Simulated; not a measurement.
# Hg2Ru: a trial structure relaxed, part 3 of 3

Aim: relax Hg2Ru from this start, MoSi2 (C11b) type (I4/mmm, No. 139), and see where it ends.

DFT PBE, scalar-relativistic, plane waves, PAW. The steps go on from the part before.

## (4) Full relaxation

input.yaml

```yaml
crystal:
  lattice:
    - [-1.5550802633, 1.5550802633, 5.9515328789]
    - [1.5550802633, -1.5550802633, 5.9515328789]
    - [1.5550802633, 1.5550802633, -5.9515328789]
  atoms:
    - { symbol: Hg, position: [0.6503080596, 0.6503080596, 0.0] }
    - { symbol: Hg, position: [0.3496919404, 0.3496919404, 0.0] }
    - { symbol: Ru, position: [0.0, 0.0, 0.0] }
basis:
  ecutwfc: 420
kpoints:
  mp_grid: { grid: [20, 20, 20] }
hamiltonian:
  xc: pbe
scf:
  occupations: { method: gaussian, width: 0.1 }
output:
  forces: true
  stress: true
  eigenvalues: true
relax:
  adjacent_minimum: "off"
  f_tol: 0.01
  max_steps: 80
  cell: { stress_tol: 0.05 }
```

Run with:

```sh
$ dft run input.yaml --threads 1 --pin off --max-ram 2560MiB --backend cpu --events-out ev --progress --plain --runs-dir out
```

Output:

```text
Warning: RAYON_NUM_THREADS=1 ignored (pool sized by the plan → 1); use --threads N
basis.fft_grid_basis auto: the FFT boxes are laid along the combinations [[1, 0, 1], [0, 1, 1], [0, 0, 1]] of the cell's own vectors, 3.110, 3.110 and 6.345 Å long. The dense box has 24×24×45 points. Along the cell's own vectors, as sized, it would have 45×45×45, 3.52 times as many. Of the 16 symmetry operations that the crystal satisfies within crystal.symmetry.tolerance (time reversal apart; of a slab, those that keep its plane) the dense box along the cell's own vectors carries 16, and the one as laid loses 12 of those. basis.fft_grid_basis: typed keeps the cell's own vectors: state it where this run's energies or levels are differenced outside the engine with another run's, or held beside a run that keeps those vectors.
Engine: dft, x86_64-unknown-linux-gnu
Pseudopotentials: kind: paw
Pseudopotential: Hg, paw, valence charge 20, recommended cutoff 420 eV (normal), Hg.paw
Pseudopotential: Ru, paw, valence charge 16, recommended cutoff 420 eV (normal), Ru.paw
Functional definition: PBE
  parameter kappa = 0.804
  parameter beta = 0.06672455060314922
  exchange = pbe_x(kappa = kappa, mu = beta*pi^2/3)
  correlation = pbe_c(beta = beta)
Crystal: 3 atoms, lattice volume = 57.570 Å³
Basis set: ecut = 420 eV, 1135 PW (Γ), FFT grids on a1+a3, a2+a3, a3, exchange–correlation on 48×48×90 points (8 copies of the dense FFT grid, shifted against one another)
Bands: 34, of which v1, the nominal top of the filled ones, is band 28 counted from 1 (27 counted from 0)
Symmetry: 16 space group operations
Space group: I4/mmm (ITA 139), of the structure as read, at distance tolerance 3.9e-5 Å
k-points: 641 of 8000
Non-local potential: Hg, projectors of the file, l = 0: 3, l = 1: 2, l = 2: 2, l = 3: 1
Non-local potential: Ru, projectors of the file, l = 0: 3, l = 1: 2, l = 2: 2, l = 3: 1
PAW form: soft (Blöchl's): semilocal exchange-correlation on the pseudo side does not see the compensation charge
PAW one-centre angular grid: Hg, 590 points (default); XC on 64 Gauss nodes
PAW one-centre angular grid: Ru, 590 points (default); XC on 64 Gauss nodes
Initial density: superposition of atomic densities (neutral atoms: chi_scale 0, normalization atom), corrected by the library's trained network
Initial wavefunctions: pseudopotential atomic-orbital guess
Functional: x = pbe(κ = 0.804, μ = 0.2195149727645171), c = pbe(β = 0.06672455060314922)
SCF iter   1: F=—  HF=-33503.879873 eV  |F-HF|=—  |Δ(HF+E_count)|=         —  Δρ=8.00e-3  dr2=7.17e-2  ethr=1.77e-3  ⟨swp⟩=5.4  Hψ=73989  notcnv=0  defer=36
preconditioner: auto → Kerker (q_TF=auto, 2.716 Å⁻¹)  [metal: Δε(μ)=0.003 eV  Ē_g=10.079 eV  σ=0.100 eV  W_gap=0.01  n_scr=20 (ndim 8)  ℏωp=27.7 eV  f_vac=0.000  D(μ)=3.90/eV (n_scr^D=42)]
SCF iter   2: F=—  HF=-33503.877124 eV  |F-HF|=—  |Δ(HF+E_count)|=   2.75e-3  Δρ=3.67e-3  dr2=2.40e-2  ethr=1.28e-4  ⟨swp⟩=1.0  Hψ=26922  notcnv=0  defer=38
SCF iter   3: F=—  HF=-33503.874754 eV  |F-HF|=—  |Δ(HF+E_count)|=   2.37e-3  Δρ=7.25e-4  dr2=1.68e-3  ethr=4.29e-5  ⟨swp⟩=1.2  Hψ=21142  notcnv=0  defer=38
SCF iter   4: F=—  HF=-33503.874514 eV  |F-HF|=—  |Δ(HF+E_count)|=   2.40e-4  Δρ=3.31e-4  dr2=6.60e-5  ethr=3.00e-6  ⟨swp⟩=2.2  Hψ=26287  notcnv=0  defer=38
SCF iter   5: F=—  HF=-33503.874514 eV  |F-HF|=—  |Δ(HF+E_count)|=   5.51e-7  Δρ=8.53e-5  dr2=4.30e-6  ethr=1.18e-7  ⟨swp⟩=2.2  Hψ=33486  notcnv=0  defer=38
SCF iter   6: F=—  HF=-33503.874514 eV  |F-HF|=—  |Δ(HF+E_count)|=   3.35e-7  Δρ=1.72e-5  dr2=1.82e-7  ethr=7.68e-9  ⟨swp⟩=2.4  Hψ=33967  notcnv=0  defer=38
SCF iter   7: F=-33503.874514 eV  HF=-33503.874514 eV  |F-HF|=3.27e-10  |Δ(HF+E_count)|=   3.75e-8  Δρ=4.41e-6  dr2=1.07e-8  ethr=1.79e-10  ⟨swp⟩=8.1  Hψ=83606  notcnv=0
SCF 1 converged in 7 iterations: F = -33503.874514 eV  dr2 = 1.07e-8
relax step   1: F+E_penalty+E_count = -33503.87451404 eV  Δ(F+E_penalty+E_count) = +0.000e0 eV  max|allowed force component| = 5.676e-3 eV/Å  Δτ_max = 0.0000 Å  P = -0.168 GPa  Ω = 57.570 Å³  (7 SCF iters, dr2 threshold 1.00e-7 eV, accepted)
Crystal: 3 atoms, lattice volume = 57.296 Å³
Initial density: handed on by an earlier stage of this run
Initial wavefunctions: those handed on with the density
iter 1 solved again at ethr=8.59e-7 eV; its pass at ethr=3.10e-3 eV (dr2=4.81e-4 eV) is discarded
SCF iter   1: F=—  HF=-33503.875582 eV  |F-HF|=—  |Δ(HF+E_count)|=         —  Δρ=9.98e-4  dr2=3.93e-4  ethr=8.59e-7  ⟨swp⟩=2.0  Hψ=112367  notcnv=0
preconditioner: auto → Kerker (q_TF=auto, 2.718 Å⁻¹)  [metal: Δε(μ)=0.001 eV  Ē_g=10.124 eV  σ=0.100 eV  W_gap=0.01  n_scr=20 (ndim 8)  ℏωp=27.8 eV  f_vac=0.000  D(μ)=3.94/eV (n_scr^D=42)]
SCF iter   2: F=—  HF=-33503.875525 eV  |F-HF|=—  |Δ(HF+E_count)|=   5.73e-5  Δρ=4.11e-4  dr2=9.99e-5  ethr=7.02e-7  ⟨swp⟩=1.0  Hψ=21794  notcnv=0
SCF iter   3: F=—  HF=-33503.875515 eV  |F-HF|=—  |Δ(HF+E_count)|=   9.93e-6  Δρ=1.15e-4  dr2=8.74e-6  ethr=1.78e-7  ⟨swp⟩=1.9  Hψ=22911  notcnv=0
SCF iter   4: F=—  HF=-33503.875514 eV  |F-HF|=—  |Δ(HF+E_count)|=   5.43e-7  Δρ=3.02e-5  dr2=6.09e-7  ethr=1.56e-8  ⟨swp⟩=2.1  Hψ=26304  notcnv=0
iter 5 did not close the SCF: its close was put off for the readings that it lacked (scf_convergence_deferred on its scf_iter line)
SCF iter   5: F=-33503.875514 eV  HF=-33503.875514 eV  |F-HF|=1.54e-9  |Δ(HF+E_count)|=   2.23e-8  Δρ=6.47e-6  dr2=2.28e-8  ethr=1.09e-9  ⟨swp⟩=2.3  Hψ=30356  notcnv=0
SCF iter   6: F=-33503.875514 eV  HF=-33503.875514 eV  |F-HF|=2.62e-10  |Δ(HF+E_count)|=   2.23e-9  Δρ=1.43e-6  dr2=1.22e-9  ethr=4.08e-11  ⟨swp⟩=1.9  Hψ=64987  notcnv=0
SCF 2 converged in 6 iterations: F = -33503.875514 eV  dr2 = 1.22e-9
relax step   2: F+E_penalty+E_count = -33503.87551432 eV  Δ(F+E_penalty+E_count) = -1.000e-3 eV  max|allowed force component| = 1.057e-2 eV/Å  Δτ_max = 0.0033 Å  P = +0.272 GPa  Ω = 57.296 Å³  energy of the carried Pulay correction = +9.790e-5 eV  (6 SCF iters, dr2 threshold 2.90e-7 eV, accepted)
Crystal: 3 atoms, lattice volume = 57.270 Å³
Basis set: ecut = 420 eV, 1097 PW (Γ), FFT grids on a1+a3, a2+a3, a3, exchange–correlation on 48×48×90 points (8 copies of the dense FFT grid, shifted against one another)
iter 1 solved again at ethr=1.19e-5 eV; its pass at ethr=3.10e-3 eV (dr2=6.68e-3 eV) is discarded
SCF iter   1: F=—  HF=-33503.877899 eV  |F-HF|=—  |Δ(HF+E_count)|=         —  Δρ=2.44e-3  dr2=4.87e-3  ethr=1.19e-5  ⟨swp⟩=1.1  Hψ=98676  notcnv=0
preconditioner: auto → Kerker (q_TF=auto, 2.718 Å⁻¹)  [metal: Δε(μ)=0.002 eV  Ē_g=10.131 eV  σ=0.100 eV  W_gap=0.01  n_scr=20 (ndim 8)  ℏωp=27.8 eV  f_vac=0.000  D(μ)=3.95/eV (n_scr^D=42)]
SCF iter   2: F=—  HF=-33503.877446 eV  |F-HF|=—  |Δ(HF+E_count)|=   4.53e-4  Δρ=1.01e-3  dr2=1.54e-3  ethr=8.70e-6  ⟨swp⟩=1.0  Hψ=21794  notcnv=0
SCF iter   3: F=—  HF=-33503.877290 eV  |F-HF|=—  |Δ(HF+E_count)|=   1.57e-4  Δρ=2.61e-4  dr2=1.30e-4  ethr=2.75e-6  ⟨swp⟩=1.0  Hψ=21795  notcnv=0
SCF iter   4: F=—  HF=-33503.877274 eV  |F-HF|=—  |Δ(HF+E_count)|=   1.55e-5  Δρ=9.04e-5  dr2=8.52e-6  ethr=2.33e-7  ⟨swp⟩=1.2  Hψ=22432  notcnv=0
SCF iter   5: F=—  HF=-33503.877273 eV  |F-HF|=—  |Δ(HF+E_count)|=   1.35e-6  Δρ=2.25e-5  dr2=3.34e-7  ethr=1.52e-8  ⟨swp⟩=2.3  Hψ=36994  notcnv=0
SCF iter   6: F=-33503.877273 eV  HF=-33503.877273 eV  |F-HF|=4.85e-9  |Δ(HF+E_count)|=   2.84e-8  Δρ=5.64e-6  dr2=1.77e-8  ethr=5.36e-10  ⟨swp⟩=4.7  Hψ=72184  notcnv=0
SCF 3 converged in 6 iterations: F = -33503.877273 eV  dr2 = 1.77e-8
relax step   3: F+E_penalty+E_count = -33503.87727280 eV  Δ(F+E_penalty+E_count) = -1.758e-3 eV  max|allowed force component| = 2.037e-4 eV/Å  Δτ_max = 0.0012 Å  P = +0.340 GPa  Ω = 57.270 Å³  energy of the carried Pulay correction = +1.111e-4 eV  (6 SCF iters, dr2 threshold 3.00e-7 eV, accepted)
Crystal: 3 atoms, lattice volume = 57.501 Å³
iter 1 solved again at ethr=1.22e-5 eV; its pass at ethr=3.10e-3 eV (dr2=6.82e-3 eV) is discarded
SCF iter   1: F=—  HF=-33503.878433 eV  |F-HF|=—  |Δ(HF+E_count)|=         —  Δρ=2.15e-3  dr2=5.40e-3  ethr=1.22e-5  ⟨swp⟩=1.0  Hψ=99133  notcnv=0
preconditioner: auto → Kerker (q_TF=auto, 2.716 Å⁻¹)  [metal: Δε(μ)=0.001 eV  Ē_g=10.109 eV  σ=0.100 eV  W_gap=0.00  n_scr=20 (ndim 8)  ℏωp=27.7 eV  f_vac=0.000  D(μ)=3.98/eV (n_scr^D=42)]
SCF iter   2: F=—  HF=-33503.877984 eV  |F-HF|=—  |Δ(HF+E_count)|=   4.48e-4  Δρ=9.66e-4  dr2=1.91e-3  ethr=9.64e-6  ⟨swp⟩=1.0  Hψ=21794  notcnv=0
SCF iter   3: F=—  HF=-33503.877769 eV  |F-HF|=—  |Δ(HF+E_count)|=   2.15e-4  Δρ=2.51e-4  dr2=1.30e-4  ethr=3.41e-6  ⟨swp⟩=1.0  Hψ=21794  notcnv=0
SCF iter   4: F=—  HF=-33503.877749 eV  |F-HF|=—  |Δ(HF+E_count)|=   2.03e-5  Δρ=9.32e-5  dr2=1.12e-5  ethr=2.32e-7  ⟨swp⟩=2.1  Hψ=25806  notcnv=0
SCF iter   5: F=—  HF=-33503.877747 eV  |F-HF|=—  |Δ(HF+E_count)|=   1.55e-6  Δρ=2.88e-5  dr2=4.52e-7  ethr=2.00e-8  ⟨swp⟩=2.5  Hψ=33994  notcnv=0
SCF iter   6: F=-33503.877747 eV  HF=-33503.877747 eV  |F-HF|=1.83e-8  |Δ(HF+E_count)|=   8.71e-8  Δρ=8.04e-6  dr2=3.71e-8  ethr=5.36e-10  ⟨swp⟩=4.9  Hψ=78400  notcnv=0
SCF 4 converged in 6 iterations: F = -33503.877747 eV  dr2 = 3.71e-8
relax step   4: F+E_penalty+E_count = -33503.87774729 eV  Δ(F+E_penalty+E_count) = -4.745e-4 eV  max|allowed force component| = 2.060e-2 eV/Å  Δτ_max = 0.0070 Å  P = +0.200 GPa  Ω = 57.501 Å³  energy of the carried Pulay correction = +3.305e-5 eV  (6 SCF iters, dr2 threshold 3.00e-7 eV, accepted)
iter 1 solved again at ethr=4.83e-7 eV; its pass at ethr=3.10e-3 eV (dr2=2.70e-4 eV) is discarded
SCF iter   1: F=—  HF=-33503.877877 eV  |F-HF|=—  |Δ(HF+E_count)|=         —  Δρ=4.17e-4  dr2=1.11e-4  ethr=4.83e-7  ⟨swp⟩=2.0  Hψ=94194  notcnv=0
preconditioner: auto → Kerker (q_TF=auto, 2.716 Å⁻¹)  [metal: Δε(μ)=0.002 eV  Ē_g=10.092 eV  σ=0.100 eV  W_gap=0.01  n_scr=20 (ndim 8)  ℏωp=27.7 eV  f_vac=0.000  D(μ)=3.99/eV (n_scr^D=42)]
SCF iter   2: F=—  HF=-33503.877869 eV  |F-HF|=—  |Δ(HF+E_count)|=   8.59e-6  Δρ=1.82e-4  dr2=3.57e-5  ethr=1.98e-7  ⟨swp⟩=1.0  Hψ=21794  notcnv=0
SCF iter   3: F=—  HF=-33503.877865 eV  |F-HF|=—  |Δ(HF+E_count)|=   3.80e-6  Δρ=4.89e-5  dr2=3.50e-6  ethr=6.38e-8  ⟨swp⟩=1.1  Hψ=21855  notcnv=0
SCF iter   4: F=—  HF=-33503.877864 eV  |F-HF|=—  |Δ(HF+E_count)|=   6.44e-7  Δρ=1.67e-5  dr2=2.60e-7  ethr=6.24e-9  ⟨swp⟩=1.6  Hψ=22826  notcnv=0
iter 5 did not close the SCF: its close was put off for the readings that it lacked (scf_convergence_deferred on its scf_iter line)
SCF iter   5: F=-33503.877864 eV  HF=-33503.877864 eV  |F-HF|=2.91e-10  |Δ(HF+E_count)|=   4.49e-8  Δρ=4.77e-6  dr2=9.54e-9  ethr=4.65e-10  ⟨swp⟩=2.1  Hψ=35484  notcnv=0
SCF iter   6: F=-33503.877864 eV  HF=-33503.877864 eV  |F-HF|=3.86e-10  |Δ(HF+E_count)|=   2.04e-9  Δρ=1.44e-6  dr2=1.10e-9  ethr=1.70e-11  ⟨swp⟩=1.4  Hψ=63034  notcnv=0
SCF 5 converged in 6 iterations: F = -33503.877864 eV  dr2 = 1.10e-9
relax step   5: F+E_penalty+E_count = -33503.87786414 eV  Δ(F+E_penalty+E_count) = -1.169e-4 eV  max|allowed force component| = 4.405e-4 eV/Å  Δτ_max = 0.0020 Å  P = -0.021 GPa  Ω = 57.570 Å³  energy of the carried Pulay correction = +8.152e-6 eV  (6 SCF iters, dr2 threshold 1.35e-7 eV, accepted)
Initial wavefunctions: pseudopotential atomic-orbital guess (no wavefunctions were taken with the density)
iter 1 solved again at ethr=4.89e-8 eV; its pass at ethr=3.10e-3 eV (dr2=2.74e-5 eV) is discarded
SCF iter   1: F=—  HF=-33503.877671 eV  |F-HF|=—  |Δ(HF+E_count)|=         —  Δρ=2.39e-4  dr2=1.22e-6  ethr=4.89e-8  ⟨swp⟩=3.0  Hψ=136331  notcnv=0
preconditioner: auto → Kerker (q_TF=auto, 2.716 Å⁻¹)  [metal: Δε(μ)=0.001 eV  Ē_g=10.093 eV  σ=0.100 eV  W_gap=0.00  n_scr=20 (ndim 8)  ℏωp=27.7 eV  f_vac=0.000  D(μ)=3.98/eV (n_scr^D=42)]
SCF iter   2: F=—  HF=-33503.877768 eV  |F-HF|=—  |Δ(HF+E_count)|=   9.72e-5  Δρ=1.21e-4  dr2=2.98e-7  ethr=2.17e-9  ⟨swp⟩=1.1  Hψ=21840  notcnv=0
SCF iter   3: F=—  HF=-33503.877802 eV  |F-HF|=—  |Δ(HF+E_count)|=   3.36e-5  Δρ=8.31e-6  dr2=2.65e-9  ethr=5.32e-10  ⟨swp⟩=2.0  Hψ=30984  notcnv=0
SCF iter   4: F=—  HF=-33503.877802 eV  |F-HF|=—  |Δ(HF+E_count)|=   1.21e-7  Δρ=1.08e-6  dr2=2.01e-10  ethr=4.74e-12  ⟨swp⟩=2.1  Hψ=32631  notcnv=0
iter 5 did not close the SCF: its close was put off for the readings that it lacked (scf_convergence_deferred on its scf_iter line)
SCF iter   5: F=-33503.877802 eV  HF=-33503.877802 eV  |F-HF|=7.28e-12  |Δ(HF+E_count)|=  9.90e-10  Δρ=1.12e-7  dr2=1.40e-11  ethr=1.00e-12  ⟨swp⟩=1.0  Hψ=21824  notcnv=0
SCF iter   6: F=-33503.877802 eV  HF=-33503.877802 eV  |F-HF|=2.18e-11  |Δ(HF+E_count)|=  7.28e-12  Δρ=4.19e-8  dr2=2.54e-12  ethr=1.00e-12  ⟨swp⟩=3.9  Hψ=84268  notcnv=0
SCF 6 converged in 6 iterations: F = -33503.877802 eV  dr2 = 2.54e-12
relax step   6: F+E_penalty+E_count = -33503.87780166 eV  Δ(F+E_penalty+E_count) = +6.248e-5 eV  max|allowed force component| = 3.990e-4 eV/Å  Δτ_max = 0.0000 Å  P = -0.021 GPa  Ω = 57.570 Å³  stress off target by 3.48e-2 GPa  SCF on the basis re-selected at this cell (its energy is not comparable with the rows above)  (6 SCF iters)
basis re-selected at this cell: Δ(F+E_penalty+E_count) = +6.248e-5 eV, ΔP = -0.000 GPa vs the last step (what re-selecting the basis moved, of the pressure what is left beyond the Pulay correction that the steps carried, after the strain that the cell walked since its last selection, with what the two solves' SCF thresholds leave and, on support functions, any second-order correction that the steps lacked; it is no measure of the basis error at this ecutwfc). This SCF's stress stands 3.48e-2 GPa from its target on what of the cell is left free (relax.cell.stress_tol is 5.00e-2 GPa) and its largest allowed force component is 3.99e-4 eV/Å (relax.f_tol is 1.00e-2 eV/Å): within both
SCF converged after 6 iterations
Free energy (F): -33503.877802 eV
Harris-Foulkes:  -33503.877802 eV  (|F-HF|=2.18e-11)
Internal energy: -33503.857877 eV  (E = F + TS)
E sigma→0 (E₀):  -33503.867839 eV
Entropy (-TS):   -0.019925 eV (-6.642 meV/atom)
Fermi energy:    17.879115 eV
--- Per-component energies (eV) ---
  E_band       = -789.025436
  E_kinetic    = 1722.180740
  E_local      = -6086.032284  (includes V_loc(G=0)·N_el)
  E_nonlocal   = 490.058042
  E_hartree    = 2475.663536
  E_xc         = -630.984713
  E_vxc        = -763.371451  (∫ρ·V_xc dr)
  E_paw        = -23349.289899  (= ΣΔE_a)
  E_vpaw       = -1103.189258  (= ΣTr[D̂ρ^β])
  E_aug_tail   = 0.001721  (compensation charges beyond the density's cutoff)
  E_ewald      = -8125.455021
  E_smearing   = -0.019925  (= −TS)
  E_closure    = 0.000000  (closes the sum)
  Σ components = -33503.877802   (vs F -33503.877802, Δ=0.00e0)
--- Forces (eV/Å), atoms counted from 1 ---
  atom   1  Hg     0.00000000    -0.00000000     0.00039897
  atom   2  Hg     0.00000000     0.00000000    -0.00039897
  atom   3  Ru    -0.00000000     0.00000000     0.00000000
  max |Σ_I F_I| component: 3.47e-18 eV/Å
--- Stress (GPa, compression-positive) ---
       -0.013532      -0.000000       0.000000
       -0.000000      -0.013532       0.000000
        0.000000       0.000000      -0.034836
  P = ⅓ Tr σ = -0.0206 GPa (-0.206 kbar)
--- Band table (eV; the first three rows and the last of 641) ---
  k-point 0: bands = ["-97.2009", "-97.2003", "-54.0107", "-45.6564", "-45.6398", "-45.6273", "-45.6273", "-45.6226", "-45.6226", "-24.0282", "-23.9756", "-23.9756", "8.4893", "9.6352", "9.6377", "9.8295", "10.2798", "10.8816", "10.8816", "11.4627", "11.4627", "11.4836", "11.6740", "13.6720", "14.1556", "15.5206", "17.5354", "17.5400", "17.5400", "18.3091", "27.1334", "28.1549", "28.1549", "28.1772"]
  k-point 1: bands = ["-97.2008", "-97.2003", "-54.0102", "-45.6562", "-45.6400", "-45.6282", "-45.6279", "-45.6235", "-45.6234", "-24.0275", "-23.9791", "-23.9789", "8.5893", "9.6762", "9.6926", "9.8687", "10.3074", "10.8551", "10.8884", "11.3461", "11.4479", "11.4668", "11.6303", "13.6563", "14.3158", "15.5784", "17.5147", "17.5706", "17.6216", "18.2604", "26.6681", "27.6904", "27.7729", "27.9472"]
  k-point 2: bands = ["-97.2007", "-97.2002", "-54.0086", "-45.6554", "-45.6406", "-45.6307", "-45.6295", "-45.6262", "-45.6257", "-24.0253", "-23.9892", "-23.9885", "8.8826", "9.7914", "9.8571", "9.9841", "10.3840", "10.7787", "10.9003", "11.0918", "11.3946", "11.4075", "11.5084", "13.6341", "14.7178", "15.7476", "17.4392", "17.6443", "17.8473", "18.1630", "25.5227", "26.7950", "26.8877", "27.3696"]
  k-point 640: bands = ["-97.2009", "-97.2003", "-54.0107", "-45.6556", "-45.6406", "-45.6275", "-45.6275", "-45.6225", "-45.6225", "-24.0283", "-23.9756", "-23.9756", "9.2139", "9.3594", "9.5281", "9.9542", "10.5035", "10.9206", "10.9206", "10.9795", "11.4011", "11.4011", "11.5235", "11.6317", "15.4926", "16.3916", "17.6703", "17.6703", "18.3137", "19.1825", "22.8562", "26.0004", "26.0004", "30.9614"]
--- Relaxed structure (5 steps of the walk, 5 accepted, 1 SCFs on fresh bases) ---
  F+E_penalty+E_count = -33503.87780166 eV   max|allowed force component| = 3.990e-4 eV/Å   (the final SCF, on the basis selected at the relaxed cell)
  cell:  # Å, volume = 57.5695 Å³
    - [-1.530708617974435, 1.530708617974435, 6.142536153968652]
    - [1.530708617974435, -1.530708617974435, 6.142536153968652]
    - [1.530708617974435, 1.530708617974435, -6.142536153968652]
  atoms:
    - { symbol: Hg, position: [0.6502568396734023, 0.6502568396734023, 5.179427938603962e-34] }
    - { symbol: Hg, position: [0.3497431603265978, 0.3497431603265978, 6.023029660326303e-34] }
    - { symbol: Ru, position: [2.4289589355583273e-20, 2.4289589355583243e-20, -2.3543949195211623e-34] }
```

Wall time 4 min (1 thread of Intel Xeon Platinum 8488C (Sapphire Rapids), shared host); peak memory 1.1 GiB.

Step by step:

```
step  E - E(step 1) (eV/cell)  largest force component (eV/Å)  pressure (GPa)  volume (Å³)
   1                   0.0000                          0.0057           -0.17        57.57
   2                  -0.0010                          0.0106            0.27        57.30
   3                  -0.0028                          0.0002            0.34        57.27
   4                  -0.0032                          0.0206            0.20        57.50
   5                  -0.0033                          0.0004           -0.02        57.57
   6                  -0.0033                          0.0004           -0.02        57.57
```

Step 1 is the start. Step 6 repeats the geometry before it on a plane-wave basis chosen anew for that cell, so its energy need not be comparable with the rows above.

Lengths and angles in the start's conventional setting:

|  | before | after | change |
| --- | --- | --- | --- |
| a (Å) | 3.110 | 3.061 | -1.6 % |
| b (Å) | 3.110 | 3.061 | -1.6 % |
| c (Å) | 11.903 | 12.285 | +3.2 % |
| volume (Å³/atom) | 19.19 | 19.19 | 0.0 % |
| shortest distance (Å) | 2.835 | 2.845 | +0.3 % |
| space group (0.01 Å) | I4/mmm | I4/mmm | same |

Forces and stress were held to the start's 16 operations: a distortion of lower symmetry was not tested.

## (5) A further run, with the input changed

input.yaml

```yaml
crystal:
  lattice:
    - [-1.530708618, 1.530708618, 6.142536154]
    - [1.530708618, -1.530708618, 6.142536154]
    - [1.530708618, 1.530708618, -6.142536154]
  atoms:
    - { symbol: Hg, position: [0.6502568397, 0.6502568397, 0.0] }
    - { symbol: Hg, position: [0.3497431603, 0.3497431603, 0.0] }
    - { symbol: Ru, position: [0.0, 0.0, 0.0] }
basis:
  ecutwfc: 420
kpoints:
  mp_grid: { grid: [1, 1, 1] }
hamiltonian:
  xc: pbe
scf:
  occupations: { method: gaussian, width: 0.1 }
  max_iter: 50
output:
  forces: true
  eigenvalues: true
  stress: true
```

Run with:

```sh
$ dft run input.yaml --threads 1 --pin off --max-ram 2560MiB --backend cpu --events-out ev --progress --plain --runs-dir out
```

Output, shortened:

```text
Warning: RAYON_NUM_THREADS=1 ignored (pool sized by the plan → 1); use --threads N
[...]
[... 4 set-up lines as earlier in the session ...]
[...]
Crystal: 3 atoms, lattice volume = 57.570 Å³
[...]
Entropy (-TS):   -0.056227 eV (-18.742 meV/atom)
Fermi energy:    16.785250 eV
[...]
--- Forces (eV/Å), atoms counted from 1 ---
  atom   1  Hg    -0.00000000    -0.00000000     0.34070482
  atom   2  Hg    -0.00000000    -0.00000000    -0.34070482
  atom   3  Ru     0.00000000    -0.00000000     0.00000000
[...]
--- Stress (GPa, compression-positive) ---
      -37.499595       0.000000       0.000000
        0.000000     -37.499595       0.000000
        0.000000       0.000000      32.018470
  P = ⅓ Tr σ = -14.3269 GPa (-143.269 kbar)
--- Band table (eV) ---
[...]
```

Wall time 0.6 s (1 thread of Intel Xeon Platinum 8488C (Sapphire Rapids), shared host); peak memory 0.32 GiB.

## (6) Checking the result

This run ends as converged. Convergence says nothing about whether the input makes sense.

In the input, kpoints.mp_grid.grid is [1, 1, 1]. One k-point can't sample the Brillouin zone of so small a cell.

The way back: set kpoints.mp_grid.grid to [20, 20, 20].

```
    run     ending  energy change  pressure (GPa)  gap (eV)  force (eV/Å)  cycles   time
 step 4  converged              0             0.0      0.00          0.00       -  4 min
altered  converged  -3.49 eV/atom           -14.3      0.21          0.34       9  0.6 s
```

Changing the k-point mesh moves the energy by -3.49 eV/atom, and the pressure goes from 0.0 to -14.3 GPa, a gap of 0.21 eV opens on the mesh and the largest force goes from 0.00 to 0.34 eV/Å. The energy is not variational in the mesh, so the sign tells nothing. A gap read on a mesh depends on which points the mesh holds, and a coarse mesh shifts the density too.

## (7) Results

This closing draws on all 3 parts. Changes of volume or cell count from the first structure of part 1.

Formation energies count from the elements, computed with the same settings in runs not shown here.

| quantity | value |
| --- | --- |
| cell (conventional) | a = 3.061 Å, b = 3.061 Å, c = 12.285 Å, α = 90.00°, β = 90.00°, γ = 90.00° |
| space group | I4/mmm (No. 139) |
| volume | 19.19 Å³/atom |
| gap on the mesh | none (metal) |
| formation energy from the elements | +0.569 eV/atom |

What this shows: The space group stayed I4/mmm, and from the first guess the volume went from 20.29 to 19.19 Å³/atom. The formation energy of +0.57 eV/atom is positive, so the elements lie lower than this structure; another structure of the compound can lie lower. The runs treat Hg without spin-orbit coupling.
